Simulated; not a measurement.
**LaZr4: one candidate of a structure search**

Aim: relax a trial structure of LaZr4 and see where it ends.

Computed with an electronic-structure code (DFT PBE, scalar-relativistic, plane waves, PAW, unless a step's input says otherwise).

## (1) Starting point

Symmetry: Pm-3m, No. 221, cubic system. The conventional cell has a = 3.920 Å, b = 3.920 Å, c = 3.920 Å, α = 90.00°, β = 90.00°, γ = 90.00°. La (site symmetry m-3m) has 12 Zr at 2.77 Å as nearest neighbours. Around Zr (site symmetry m-3m) lie 6 Zr at 1.96 Å. Zr (site symmetry 4/mmm) is surrounded by 2 Zr at 1.96 Å.

Structure file:

```cif
data_structure
_symmetry_space_group_name_H-M 'P 1'
_symmetry_Int_Tables_number 1
_cell_length_a 3.9198
_cell_length_b 3.9198
_cell_length_c 3.9198
_cell_angle_alpha 90.000
_cell_angle_beta 90.000
_cell_angle_gamma 90.000
_cell_volume 60.23
loop_
_atom_site_label
_atom_site_type_symbol
_atom_site_fract_x
_atom_site_fract_y
_atom_site_fract_z
_atom_site_occupancy
La1 La 0.00000 0.00000 0.00000 1
Zr1 Zr 0.50000 0.50000 0.50000 1
Zr2 Zr 0.00000 0.50000 0.50000 1
Zr3 Zr 0.50000 0.00000 0.50000 1
Zr4 Zr 0.50000 0.50000 0.00000 1
```

Recipe of the guess: random cell by space group and Wyckoff sites (Pm-3m, No. 221). Lengths come from tabulated atomic sizes and are only a guess.

## (2) A first look at the guess

Input file input.yaml:

```yaml
crystal:
  lattice:
    - [3.91980707, 0.0, 0.0]
    - [0.0, 3.91980707, 0.0]
    - [0.0, 0.0, 3.91980707]
  atoms:
    - { symbol: La, position: [0.0, 0.0, 0.0] }
    - { symbol: Zr, position: [0.5, 0.5, 0.5] }
    - { symbol: Zr, position: [0.0, 0.5, 0.5] }
    - { symbol: Zr, position: [0.5, 0.0, 0.5] }
    - { symbol: Zr, position: [0.5, 0.5, 0.0] }
basis:
  ecutwfc: 420
kpoints:
  mp_grid: { grid: [4, 4, 4] }
hamiltonian:
  xc: pbe
scf:
  occupations: { method: gaussian, width: 0.1 }
  lower_state_search: "off"
output:
  forces: true
  stress: true
  eigenvalues: true
```

The run is started by

```console
> dft run input.yaml --threads 1 --pin off --max-ram 2048MiB --backend cpu --events-out ev --progress --plain --runs-dir out
```

Output, cut to the lines that bear on the results:

```text
Warning: RAYON_NUM_THREADS=1 ignored (pool sized by the plan → 1); use --threads N
[...]
Pseudopotentials: kind: paw
Pseudopotential: La, paw, valence charge 11, recommended cutoff 420 eV (normal), La.paw
Pseudopotential: Zr, paw, valence charge 12, recommended cutoff 420 eV (normal), Zr.paw
Functional definition: PBE
[...]
Crystal: 5 atoms, lattice volume = 60.227 Å³
Basis set: ecut = 420 eV, 1189 PW (Γ), exchange–correlation on 54×54×54 points (8 copies of the dense FFT grid, shifted against one another)
Bands: 36, of which v1, the nominal top of the filled ones, is band 30 counted from 1 (29 counted from 0)
Symmetry: 48 space group operations
Space group: Pm-3m (ITA 221), of the structure as read, at distance tolerance 3.9e-5 Å
[...]
SCF converged after 8 iterations
Free energy (F): -22946.344696 eV
[...]
E sigma→0 (E₀):  -22946.335904 eV
Entropy (-TS):   -0.017584 eV (-3.517 meV/atom)
Fermi energy:    29.672315 eV
[...]
--- Forces (eV/Å), atoms counted from 1 ---
  atom   1  La    -0.00000000    -0.00000000    -0.00000000
  atom   2  Zr     0.00000000    -0.00000000    -0.00000000
  atom   3  Zr     0.00000000     0.00000000     0.00000000
  atom   4  Zr     0.00000000    -0.00000000     0.00000000
  atom   5  Zr     0.00000000    -0.00000000    -0.00000000
[...]
--- Stress (GPa, compression-positive) ---
      283.888487       0.000000       0.000000
        0.000000     283.888487       0.000000
        0.000000       0.000000     283.888487
  P = ⅓ Tr σ = 283.8885 GPa (2838.885 kbar)
--- Band table (eV; the first three rows and the last of 10) ---
[...]
```

Run time: 2.3 s. Hardware: 1 thread of Arm Neoverse V1, shared host; peak memory 0.33 GiB.

From the probe: pressure 283.9 GPa, largest force 0.00 eV/Å, gap on this mesh none (metal). A cheap, loose relaxation comes first.

(Part 1 of 3 ends here.)
